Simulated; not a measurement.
# Mg: the cost of one run

Computed with an electronic-structure code (DFT PBEsol, scalar-relativistic, plane waves, PAW, unless a step's input says otherwise).

1 further run of the same task is left out (set aside as unsound or not needed).

## 1. The starting structure

Symmetry: Fm-3m, No. 225, cubic system. Conventional cell: a = 4.015 Å, b = 4.015 Å, c = 4.015 Å, α = 90.00°, β = 90.00°, γ = 90.00°. Al (site symmetry m-3m) has 12 Al at 2.84 Å as nearest neighbours.

As a file:

```
CELL_PARAMETERS angstrom
0.00000 2.00770 2.00770
2.00770 0.00000 2.00770
2.00770 2.00770 0.00000
ATOMIC_POSITIONS crystal
Al 0.00000 0.00000 0.00000
```

It goes back to an entry of the Materials Project.

It is the result of an earlier relaxation at this level (volume 16.19 Å³/atom; gap on the mesh: none (metal)).

(A quick probe on a coarse mesh, which set the mesh and smearing, is not shown.)

## 3. Full relaxation (Mg, the other end member)

Input file input.yaml:

```yaml
crystal:
  lattice:
    - [0.0, 2.2248575225, 2.2248575225]
    - [2.2248575225, 0.0, 2.2248575225]
    - [2.2248575225, 2.2248575225, 0.0]
  atoms:
    - { symbol: Mg, position: [0.0, 0.0, 0.0] }
basis:
  ecutwfc: 420
kpoints:
  mp_grid: { grid: [16, 16, 16] }
hamiltonian:
  xc: pbesol
scf:
  occupations: { method: gaussian, width: 0.1 }
output:
  forces: true
  stress: true
  eigenvalues: true
relax:
  adjacent_minimum: "off"
  f_tol: 0.01
  max_steps: 60
  cell: { stress_tol: 0.1 }
```

Launch:

```console
$ dft run input.yaml --threads 1 --pin off --max-ram 2560MiB --backend cpu --events-out ev --progress --plain --runs-dir out
```

**Question.** How long does this run take on 1 thread of Intel Xeon Platinum 8259CL at 2.50GHz (Skylake/Cascade Lake), shared host, and how much memory does it need?

About 8.3 s, with a peak of 0.36 GiB.
